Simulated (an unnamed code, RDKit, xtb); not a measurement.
# Si3NH9O: ranking a sample of isomers, part 2 of 3

A sample of isomers of Si3NH9O is drawn. Aim: find which of them has the lowest free energy at 298.15 K, then its properties. The sample is small against all isomers, and the most stable one of this formula need not be in it.

xtb, the unnamed code and PySCF; isolated molecules. Earlier steps stand in the parts before.

## 5. Third filter: density-functional geometries

3 candidates are relaxed at r2SCAN-D4/def2-SVP (chosen among the lowest in one piece, one conformer a pattern). The first, c574b:

File input.yaml:

```yaml
crystal:
  periodic: [false, false, false]
  atoms:
    - {symbol: N, position_ang: [-0.125526, -0.599930, 1.321190]}
    - {symbol: O, position_ang: [1.337248, 0.685662, -0.532300]}
    - {symbol: Si, position_ang: [-0.160674, 0.116353, -0.260651]}
    - {symbol: Si, position_ang: [0.527005, -2.204032, 1.505952]}
    - {symbol: Si, position_ang: [-0.273419, 0.430651, 2.717235]}
    - {symbol: H, position_ang: [1.558837, 1.125253, -1.348415]}
    - {symbol: H, position_ang: [-0.506395, -0.911688, -1.238755]}
    - {symbol: H, position_ang: [-1.133754, 1.205508, -0.266160]}
    - {symbol: H, position_ang: [0.116811, -2.983108, 0.337394]}
    - {symbol: H, position_ang: [-0.056485, -2.761435, 2.726085]}
    - {symbol: H, position_ang: [1.990447, -2.185349, 1.611927]}
    - {symbol: H, position_ang: [1.012091, 1.038093, 3.081063]}
    - {symbol: H, position_ang: [-1.248916, 1.472027, 2.393936]}
    - {symbol: H, position_ang: [-0.759573, -0.406974, 3.813330]}
basis:
  gaussian:
    orbitals: def2-SVP
hamiltonian:
  xc: r2scan
  dispersion: d4
scf:
  lower_state_search: off
relax:
  f_tol: 0.006
```

Run with:

```sh
$ dft run input.yaml --threads 2 --pin off --max-ram 5220MiB --events-out events.jsonl --progress --plain --runs-dir runs
```

What it wrote:

```text
Warning: RAYON_NUM_THREADS=2 ignored (pool sized by the plan → 2); use --threads N
The last accepted step is kept in runs//last_step.txt (removed where the run ends without a failure and the disk answers)
Functional definition: r2SCAN
  name "r2SCAN"
  parameter k0 = 0.174
  parameter k1 = 0.065
  parameter a1 = 4.9479
  exchange = r2scan_x(k0 = k0, k1 = k1, a1 = a1)
  correlation = r2scan_c
these checks for a lower state are left out or cut short: stability, starts, cluster_reference, orbital_swaps, neighbouring_geometries, increment
1425 factors; their error is unknown
mean field evaluation 1: about -27295.0780 eV, gradient 7.2e1 eV
mean field evaluation 2: about -27266.1889 eV, gradient 1.3e2 eV
mean field evaluation 4: about -27304.6880 eV, gradient 5.7e0 eV
mean field evaluation 8: about -27304.7561 eV, gradient 2.7e-1 eV
mean field evaluation 16: about -27304.6484 eV, gradient 1.0e-4 eV
mean field -27304.64842804 eV, -1003.4273219749 hartree, gradient 2.0e-6 eV, S^2 0.000000; 0 other end points of the search recorded, 0 dependent functions left out
the calculation of the forces begins
reference -27304.64844058 eV, -1003.4273224357 hartree; 33, 33 occupied and 94, 94 virtual orbitals, 1425 factors
relax step   1: F+E_penalty+E_count = -27304.74571937 eV  Δ(F+E_penalty+E_count) = +0.000e0 eV  max|allowed force component| = 1.162e0 eV/Å  Δτ_max = 0.0000 Å  (17 SCF iters, accepted)
these checks for a lower state are left out or cut short: stability, starts, cluster_reference, orbital_swaps, neighbouring_geometries, increment
1425 factors; their error is unknown
mean field -27304.77157359 eV, -1003.4318474905 hartree, gradient 1.5e-6 eV, S^2 0.000000; 0 other end points of the search recorded, 0 dependent functions left out
the calculation of the forces begins
reference -27304.77158625 eV, -1003.4318479557 hartree; 33, 33 occupied and 94, 94 virtual orbitals, 1425 factors
relax step   2: F+E_penalty+E_count = -27304.86798920 eV  Δ(F+E_penalty+E_count) = -1.223e-1 eV  max|allowed force component| = 6.339e-1 eV/Å  Δτ_max = 0.0699 Å  (20 SCF iters, accepted)
these checks for a lower state are left out or cut short: stability, starts, cluster_reference, orbital_swaps, neighbouring_geometries, increment
1425 factors; their error is unknown
mean field evaluation 32: about -27304.7871 eV, gradient 3.9e-5 eV
mean field -27304.78710766 eV, -1003.4324183571 hartree, gradient 1.5e-6 eV, S^2 0.000000; 0 other end points of the search recorded, 0 dependent functions left out
the calculation of the forces begins
reference -27304.78712036 eV, -1003.4324188237 hartree; 33, 33 occupied and 94, 94 virtual orbitals, 1425 factors
relax step   3: F+E_penalty+E_count = -27304.88323765 eV  Δ(F+E_penalty+E_count) = -1.525e-2 eV  max|allowed force component| = 2.313e-1 eV/Å  Δτ_max = 0.0364 Å  (20 SCF iters, accepted)
[... from here on, the SCF cycles and remarks between the steps are left out ...]
relax step   4: F+E_penalty+E_count = -27304.88126366 eV  Δ(F+E_penalty+E_count) = +1.974e-3 eV  max|allowed force component| = 2.897e-1 eV/Å  Δτ_max = 0.1575 Å  (18 SCF iters, rejected (line search))
relax step   5: F+E_penalty+E_count = -27304.89041253 eV  Δ(F+E_penalty+E_count) = -7.175e-3 eV  max|allowed force component| = 6.749e-2 eV/Å  Δτ_max = 0.0788 Å  (19 SCF iters, accepted)
relax step   6: F+E_penalty+E_count = -27304.89406746 eV  Δ(F+E_penalty+E_count) = -3.655e-3 eV  max|allowed force component| = 9.817e-2 eV/Å  Δτ_max = 0.0975 Å  (19 SCF iters, accepted)
relax step   7: F+E_penalty+E_count = -27304.89566261 eV  Δ(F+E_penalty+E_count) = -1.595e-3 eV  max|allowed force component| = 1.174e-1 eV/Å  Δτ_max = 0.0628 Å  (19 SCF iters, accepted)
relax step   8: F+E_penalty+E_count = -27304.89753525 eV  Δ(F+E_penalty+E_count) = -1.873e-3 eV  max|allowed force component| = 1.350e-1 eV/Å  Δτ_max = 0.1154 Å  (19 SCF iters, accepted)
relax step   9: F+E_penalty+E_count = -27304.89981389 eV  Δ(F+E_penalty+E_count) = -2.279e-3 eV  max|allowed force component| = 9.657e-2 eV/Å  Δτ_max = 0.0432 Å  (20 SCF iters, accepted)
relax step  10: F+E_penalty+E_count = -27304.90253078 eV  Δ(F+E_penalty+E_count) = -2.717e-3 eV  max|allowed force component| = 5.847e-2 eV/Å  Δτ_max = 0.0660 Å  (19 SCF iters, accepted)
relax step  11: F+E_penalty+E_count = -27304.90355643 eV  Δ(F+E_penalty+E_count) = -1.026e-3 eV  max|allowed force component| = 6.051e-2 eV/Å  Δτ_max = 0.0733 Å  (19 SCF iters, accepted)
relax step  12: F+E_penalty+E_count = -27304.90423579 eV  Δ(F+E_penalty+E_count) = -6.794e-4 eV  max|allowed force component| = 4.987e-2 eV/Å  Δτ_max = 0.0375 Å  (20 SCF iters, accepted)
relax step  13: F+E_penalty+E_count = -27304.90504529 eV  Δ(F+E_penalty+E_count) = -8.095e-4 eV  max|allowed force component| = 3.664e-2 eV/Å  Δτ_max = 0.0774 Å  (19 SCF iters, accepted)
relax step  14: F+E_penalty+E_count = -27304.90569623 eV  Δ(F+E_penalty+E_count) = -6.509e-4 eV  max|allowed force component| = 3.831e-2 eV/Å  Δτ_max = 0.0575 Å  (19 SCF iters, accepted)
relax step  15: F+E_penalty+E_count = -27304.90630859 eV  Δ(F+E_penalty+E_count) = -6.124e-4 eV  max|allowed force component| = 5.257e-2 eV/Å  Δτ_max = 0.0844 Å  (19 SCF iters, accepted)
relax step  16: F+E_penalty+E_count = -27304.90662471 eV  Δ(F+E_penalty+E_count) = -3.161e-4 eV  max|allowed force component| = 4.508e-2 eV/Å  Δτ_max = 0.0368 Å  (19 SCF iters, accepted)
relax step  17: F+E_penalty+E_count = -27304.90694137 eV  Δ(F+E_penalty+E_count) = -3.167e-4 eV  max|allowed force component| = 3.275e-2 eV/Å  Δτ_max = 0.0350 Å  (19 SCF iters, accepted)
relax step  18: F+E_penalty+E_count = -27304.90739021 eV  Δ(F+E_penalty+E_count) = -4.488e-4 eV  max|allowed force component| = 7.676e-2 eV/Å  Δτ_max = 0.0780 Å  (19 SCF iters, accepted)
relax step  19: F+E_penalty+E_count = -27304.90755829 eV  Δ(F+E_penalty+E_count) = -1.681e-4 eV  max|allowed force component| = 1.838e-1 eV/Å  Δτ_max = 0.0871 Å  (19 SCF iters, accepted)
relax step  20: F+E_penalty+E_count = -27304.90790301 eV  Δ(F+E_penalty+E_count) = -3.447e-4 eV  max|allowed force component| = 1.159e-1 eV/Å  Δτ_max = 0.0152 Å  (20 SCF iters, accepted)
relax step  21: F+E_penalty+E_count = -27304.90863605 eV  Δ(F+E_penalty+E_count) = -7.330e-4 eV  max|allowed force component| = 5.366e-2 eV/Å  Δτ_max = 0.0384 Å  (20 SCF iters, accepted)
relax step  22: F+E_penalty+E_count = -27304.90975816 eV  Δ(F+E_penalty+E_count) = -1.122e-3 eV  max|allowed force component| = 2.311e-1 eV/Å  Δτ_max = 0.1857 Å  (18 SCF iters, accepted)
relax step  23: F+E_penalty+E_count = -27304.91145807 eV  Δ(F+E_penalty+E_count) = -1.700e-3 eV  max|allowed force component| = 1.251e-1 eV/Å  Δτ_max = 0.0507 Å  (20 SCF iters, accepted)
relax step  24: F+E_penalty+E_count = -27304.91445588 eV  Δ(F+E_penalty+E_count) = -2.998e-3 eV  max|allowed force component| = 9.338e-2 eV/Å  Δτ_max = 0.1029 Å  (19 SCF iters, accepted)
relax step  25: F+E_penalty+E_count = -27304.91567569 eV  Δ(F+E_penalty+E_count) = -1.220e-3 eV  max|allowed force component| = 2.853e-1 eV/Å  Δτ_max = 0.1957 Å  (17 SCF iters, accepted)
relax step  26: F+E_penalty+E_count = -27304.92003356 eV  Δ(F+E_penalty+E_count) = -4.358e-3 eV  max|allowed force component| = 1.406e-1 eV/Å  Δτ_max = 0.0238 Å  (20 SCF iters, accepted)
relax step  27: F+E_penalty+E_count = -27304.92520944 eV  Δ(F+E_penalty+E_count) = -5.176e-3 eV  max|allowed force component| = 1.346e-2 eV/Å  Δτ_max = 0.0782 Å  (19 SCF iters, accepted)
relax step  28: F+E_penalty+E_count = -27304.92997248 eV  Δ(F+E_penalty+E_count) = -4.763e-3 eV  max|allowed force component| = 2.934e-1 eV/Å  Δτ_max = 0.1957 Å  (17 SCF iters, accepted)
relax step  29: F+E_penalty+E_count = -27304.93222873 eV  Δ(F+E_penalty+E_count) = -2.256e-3 eV  max|allowed force component| = 2.234e-1 eV/Å  Δτ_max = 0.0439 Å  (19 SCF iters, accepted)
relax step  30: F+E_penalty+E_count = -27304.93490466 eV  Δ(F+E_penalty+E_count) = -2.676e-3 eV  max|allowed force component| = 5.831e-2 eV/Å  Δτ_max = 0.0734 Å  (19 SCF iters, accepted)
relax step  31: F+E_penalty+E_count = -27304.93566565 eV  Δ(F+E_penalty+E_count) = -7.610e-4 eV  max|allowed force component| = 6.995e-2 eV/Å  Δτ_max = 0.0716 Å  (19 SCF iters, accepted)
relax step  32: F+E_penalty+E_count = -27304.93595368 eV  Δ(F+E_penalty+E_count) = -2.880e-4 eV  max|allowed force component| = 4.676e-2 eV/Å  Δτ_max = 0.0289 Å  (20 SCF iters, accepted)
relax step  33: F+E_penalty+E_count = -27304.93610954 eV  Δ(F+E_penalty+E_count) = -1.559e-4 eV  max|allowed force component| = 2.138e-2 eV/Å  Δτ_max = 0.0250 Å  (20 SCF iters, accepted)
relax step  34: F+E_penalty+E_count = -27304.93615400 eV  Δ(F+E_penalty+E_count) = -4.446e-5 eV  max|allowed force component| = 8.340e-3 eV/Å  Δτ_max = 0.0097 Å  (21 SCF iters, accepted)
relax step  35: F+E_penalty+E_count = -27304.93618895 eV  Δ(F+E_penalty+E_count) = -3.495e-5 eV  max|allowed force component| = 6.209e-3 eV/Å  Δτ_max = 0.0050 Å  (13 SCF iters, accepted)
relax step  36: F+E_penalty+E_count = -27304.93622529 eV  Δ(F+E_penalty+E_count) = -3.634e-5 eV  max|allowed force component| = 1.289e-2 eV/Å  Δτ_max = 0.0106 Å  (21 SCF iters, accepted)
relax step  37: F+E_penalty+E_count = -27304.93625514 eV  Δ(F+E_penalty+E_count) = -2.985e-5 eV  max|allowed force component| = 1.573e-2 eV/Å  Δτ_max = 0.0119 Å  (21 SCF iters, accepted)
relax step  38: F+E_penalty+E_count = -27304.93629217 eV  Δ(F+E_penalty+E_count) = -3.702e-5 eV  max|allowed force component| = 1.739e-2 eV/Å  Δτ_max = 0.0189 Å  (20 SCF iters, accepted)
relax step  39: F+E_penalty+E_count = -27304.93633262 eV  Δ(F+E_penalty+E_count) = -4.045e-5 eV  max|allowed force component| = 2.238e-2 eV/Å  Δτ_max = 0.0197 Å  (20 SCF iters, accepted)
relax step  40: F+E_penalty+E_count = -27304.93640293 eV  Δ(F+E_penalty+E_count) = -7.031e-5 eV  max|allowed force component| = 3.290e-2 eV/Å  Δτ_max = 0.0401 Å  (19 SCF iters, accepted)
relax step  41: F+E_penalty+E_count = -27304.93646810 eV  Δ(F+E_penalty+E_count) = -6.517e-5 eV  max|allowed force component| = 3.382e-2 eV/Å  Δτ_max = 0.0229 Å  (20 SCF iters, accepted)
relax step  42: F+E_penalty+E_count = -27304.93656424 eV  Δ(F+E_penalty+E_count) = -9.614e-5 eV  max|allowed force component| = 3.126e-2 eV/Å  Δτ_max = 0.0368 Å  (20 SCF iters, accepted)
relax step  43: F+E_penalty+E_count = -27304.93664397 eV  Δ(F+E_penalty+E_count) = -7.974e-5 eV  max|allowed force component| = 3.269e-2 eV/Å  Δτ_max = 0.0175 Å  (20 SCF iters, accepted)
relax step  44: F+E_penalty+E_count = -27304.93680184 eV  Δ(F+E_penalty+E_count) = -1.579e-4 eV  max|allowed force component| = 3.552e-2 eV/Å  Δτ_max = 0.0351 Å  (20 SCF iters, accepted)
relax step  45: F+E_penalty+E_count = -27304.93693487 eV  Δ(F+E_penalty+E_count) = -1.330e-4 eV  max|allowed force component| = 4.750e-2 eV/Å  Δτ_max = 0.0712 Å  (19 SCF iters, accepted)
relax step  46: F+E_penalty+E_count = -27304.93700293 eV  Δ(F+E_penalty+E_count) = -6.806e-5 eV  max|allowed force component| = 4.264e-2 eV/Å  Δτ_max = 0.0099 Å  (14 SCF iters, accepted)
relax step  47: F+E_penalty+E_count = -27304.93706764 eV  Δ(F+E_penalty+E_count) = -6.471e-5 eV  max|allowed force component| = 3.228e-2 eV/Å  Δτ_max = 0.0042 Å  (14 SCF iters, accepted)
relax step  48: F+E_penalty+E_count = -27304.93714911 eV  Δ(F+E_penalty+E_count) = -8.148e-5 eV  max|allowed force component| = 1.583e-2 eV/Å  Δτ_max = 0.0263 Å  (20 SCF iters, accepted)
relax step  49: F+E_penalty+E_count = -27304.93720534 eV  Δ(F+E_penalty+E_count) = -5.623e-5 eV  max|allowed force component| = 8.343e-3 eV/Å  Δτ_max = 0.0448 Å  (20 SCF iters, accepted)
relax step  50: F+E_penalty+E_count = -27304.93722719 eV  Δ(F+E_penalty+E_count) = -2.185e-5 eV  max|allowed force component| = 1.108e-2 eV/Å  Δτ_max = 0.0372 Å  (20 SCF iters, accepted)
relax step  51: F+E_penalty+E_count = -27304.93724173 eV  Δ(F+E_penalty+E_count) = -1.453e-5 eV  max|allowed force component| = 6.981e-3 eV/Å  Δτ_max = 0.0037 Å  (13 SCF iters, accepted)
relax step  52: F+E_penalty+E_count = -27304.93725757 eV  Δ(F+E_penalty+E_count) = -1.585e-5 eV  max|allowed force component| = 5.727e-3 eV/Å  Δτ_max = 0.0123 Å  (21 SCF iters, accepted)
relax step  53: F+E_penalty+E_count = -27304.93726643 eV  Δ(F+E_penalty+E_count) = -8.857e-6 eV  max|allowed force component| = 3.843e-3 eV/Å  Δτ_max = 0.0139 Å  (20 SCF iters, accepted)
relax step  54: F+E_penalty+E_count = -27304.93727329 eV  Δ(F+E_penalty+E_count) = -6.860e-6 eV  max|allowed force component| = 4.028e-3 eV/Å  Δτ_max = 0.0142 Å  (20 SCF iters, accepted)
these checks for a lower state are left out or cut short: stability, starts, cluster_reference, orbital_swaps, neighbouring_geometries, increment
1425 factors; their error is unknown
mean field -27304.84109549 eV, -1003.4344023733 hartree, gradient 1.8e-6 eV, S^2 0.000000; 0 other end points of the search recorded, 0 dependent functions left out
the calculation of the forces begins
reference -27304.84110801 eV, -1003.4344028335 hartree; 33, 33 occupied and 94, 94 virtual orbitals, 1425 factors
relax step  55: F+E_penalty+E_count = -27304.93727684 eV  Δ(F+E_penalty+E_count) = -3.549e-6 eV  max|allowed force component| = 2.502e-3 eV/Å  Δτ_max = 0.0062 Å  (13 SCF iters, accepted)
Total energy: -27304.93728936 eV, -1003.4379374329 hartree
Atom 0 at     0.029760    -0.398427     1.371136 Å, force    -0.000992     0.002502    -0.001144 eV/Å
Atom 1 at     1.259345     0.056673    -1.003488 Å, force     0.001441    -0.000018    -0.000984 eV/Å
Atom 2 at    -0.164010     0.358351    -0.184835 Å, force    -0.000140    -0.001105    -0.000477 eV/Å
Atom 3 at     0.930406    -1.915850     1.405310 Å, force     0.000721    -0.000659     0.000342 eV/Å
Atom 4 at    -0.566173     0.274384     2.879545 Å, force    -0.000887    -0.000175    -0.000007 eV/Å
Atom 5 at     1.185100    -0.274220    -1.905490 Å, force    -0.002003     0.000716     0.002323 eV/Å
Atom 6 at    -1.288288    -0.223564    -0.984863 Å, force     0.000584     0.000356     0.000218 eV/Å
Atom 7 at    -0.401352     1.813570     0.020786 Å, force     0.000328    -0.000818    -0.000190 eV/Å
Atom 8 at     0.604497    -2.727349     0.194998 Å, force     0.000153    -0.000100     0.000513 eV/Å
Atom 9 at     0.498400    -2.664000     2.625621 Å, force    -0.000006    -0.000042    -0.000366 eV/Å
Atom 10 at     2.406229    -1.713600     1.477326 Å, force    -0.000079    -0.000153    -0.000072 eV/Å
Atom 11 at     0.518169     0.280822     3.908658 Å, force    -0.000550    -0.000176    -0.000494 eV/Å
Atom 12 at    -1.024791     1.671917     2.630035 Å, force     0.000764    -0.000190     0.000249 eV/Å
Atom 13 at    -1.709597    -0.517677     3.427092 Å, force     0.000665    -0.000138     0.000089 eV/Å
Dipole moment:    -0.089088    -0.052377    -0.287463 e Å
Checks for a lower state left out: stability, starts, cluster_reference, orbital_swaps, neighbouring_geometries, increment
```

Wall time 93 s (2 threads of Intel Xeon 6975P-C (Granite Rapids), shared host); peak memory 0.18 GiB.


After the run. Bond lengths: N1–Si3 1.741 Å, O2–Si3 1.669 Å, N1–Si4 1.765 Å, N1–Si5 1.756 Å, O2–H6 0.964 Å, Si3–H7 1.498 Å, Si3–H8 1.489 Å, Si4–H9 1.493 Å, Si4–H10 1.495 Å, Si4–H11 1.491 Å, Si5–H12 1.495 Å, Si5–H13 1.492 Å, Si5–H14 1.495 Å. Some angles: N1–Si3–O2 105.4°, Si3–N1–Si4 116.6°, Si3–N1–Si5 124.3°, Si4–N1–Si5 119.1°, N1–Si3–H7 113.1°, N1–Si3–H8 108.6°, O2–Si3–H7 107.9°, O2–Si3–H8 112.4°, Si3–O2–H6 117.1°, N1–Si4–H9 109.9°.

## 6. Ranking at r2SCAN-D4/def2-SVP

| label | spin | r2SCAN-D4/def2-SVP (kcal/mol) | r2SCAN-D4/def2-SVP, relaxed (kcal/mol) | time |
| --- | --- | --- | --- | --- |
| c574b | singlet | 0.0 | 0.0 | 93 s |
| c893d | singlet | 11.0 | 9.6 | 33 s |
| c547d | singlet | 13.6 | 12.2 | 76 s |

c574b: Bond lengths: N1–Si3 1.741 Å, O2–Si3 1.669 Å, N1–Si4 1.765 Å, N1–Si5 1.756 Å, O2–H6 0.964 Å, Si3–H7 1.498 Å, Si3–H8 1.489 Å, Si4–H9 1.493 Å, Si4–H10 1.495 Å, Si4–H11 1.491 Å, Si5–H12 1.495 Å, Si5–H13 1.492 Å, Si5–H14 1.495 Å. Some angles: N1–Si3–O2 105.4°, Si3–N1–Si4 116.6°, Si3–N1–Si5 124.3°, Si4–N1–Si5 119.1°, N1–Si3–H7 113.1°, N1–Si3–H8 108.6°, O2–Si3–H7 107.9°, O2–Si3–H8 112.4°, Si3–O2–H6 117.1°, N1–Si4–H9 109.9°.

c893d: Bond lengths: N1–Si3 1.737 Å, O2–Si3 1.670 Å, N1–Si4 1.753 Å, Si4–Si5 2.351 Å, O2–H6 0.966 Å, Si3–H7 1.487 Å, Si3–H8 1.495 Å, N1–H9 1.019 Å, Si4–H10 1.501 Å, Si4–H11 1.498 Å, Si5–H12 1.494 Å, Si5–H13 1.498 Å, Si5–H14 1.492 Å. Some angles: N1–Si3–O2 110.0°, Si3–N1–Si4 127.5°, N1–Si4–Si5 110.8°, N1–Si3–H7 114.5°, N1–Si3–H8 105.9°, O2–Si3–H7 102.7°, O2–Si3–H8 113.5°, Si3–N1–H9 115.9°, Si4–N1–H9 116.2°, Si3–O2–H6 116.0°.

c547d: Bond lengths: N1–Si3 1.744 Å, O2–Si3 1.674 Å, Si3–Si4 2.343 Å, N1–Si5 1.746 Å, O2–H6 0.966 Å, Si3–H7 1.499 Å, Si4–H8 1.497 Å, Si4–H9 1.495 Å, Si4–H10 1.496 Å, N1–H11 1.019 Å, Si5–H12 1.497 Å, Si5–H13 1.495 Å, Si5–H14 1.491 Å. Some angles: N1–Si3–O2 113.2°, N1–Si3–Si4 113.1°, O2–Si3–Si4 103.2°, Si3–N1–Si5 128.5°, N1–Si3–H7 104.2°, O2–Si3–H7 111.5°, Si4–Si3–H7 111.9°, Si3–N1–H11 115.1°, Si5–N1–H11 116.4°, Si3–O2–H6 116.4°.

## 7. Are they minima? Harmonic frequencies

The lowest few in one piece go on as finalists. In this search the thermal terms come from GFN2-xTB at its own nearest minimum. The first, c574b:

File start.xyz:

```xyz
14
c574b
N      0.029760    -0.398427     1.371136
O      1.259345     0.056673    -1.003488
Si    -0.164010     0.358351    -0.184835
Si     0.930406    -1.915850     1.405310
Si    -0.566173     0.274384     2.879545
H      1.185100    -0.274220    -1.905490
H     -1.288288    -0.223564    -0.984863
H     -0.401352     1.813570     0.020786
H      0.604497    -2.727349     0.194998
H      0.498400    -2.664000     2.625621
H      2.406229    -1.713600     1.477326
H      0.518169     0.280822     3.908658
H     -1.024791     1.671917     2.630035
H     -1.709597    -0.517677     3.427092
```

Run with:

```sh
$ xtb start.xyz --gfn 2 --ohess tight
```

What it wrote (excerpt; [...] marks lines left out):

```text
[...]
         ::                     SUMMARY                     ::
         :::::::::::::::::::::::::::::::::::::::::::::::::::::
         :: total energy             -16.892148937339 Eh    ::
         :: gradient norm              0.000116379133 Eh/a0 ::
         :: HOMO-LUMO gap              4.685438839455 eV    ::
         ::.................................................::
         :: SCC energy               -17.040057486625 Eh    ::
         :: -> isotropic ES            0.078487816289 Eh    ::
         :: -> anisotropic ES          0.003994601331 Eh    ::
         :: -> anisotropic XC         -0.000545231031 Eh    ::
         :: -> dispersion             -0.012098672508 Eh    ::
         :: repulsion energy           0.147908549286 Eh    ::
         :: add. restraining           0.000000000000 Eh    ::
         :: total charge               0.000000000000 e     ::
         :::::::::::::::::::::::::::::::::::::::::::::::::::::
[...]
          | TOTAL ENERGY              -16.892148937341 Eh   |
          | TOTAL ENTHALPY            -16.797185487262 Eh   |
          | TOTAL FREE ENERGY         -16.842951731854 Eh   |
          | GRADIENT NORM               0.000116260587 Eh/α |
[...]
```

## 8. Zero-point energy and free-energy terms

As xtb prints them, at 298.15 K, with its own treatment of low modes:

```csv
label,SMILES,spin,lowest mode (cm⁻¹),zero-point (kcal/mol),G − E (kcal/mol)
c574b,O[SiH2]N([SiH3])[SiH3],singlet,37,52.7,30.9
c893d,O[SiH2]N[SiH2][SiH3],singlet,35,54.0,32.3
c547d,O[Si@@H]([SiH3])N[SiH3],singlet,13,53.5,31.0
```

[end of part 2 of 3]
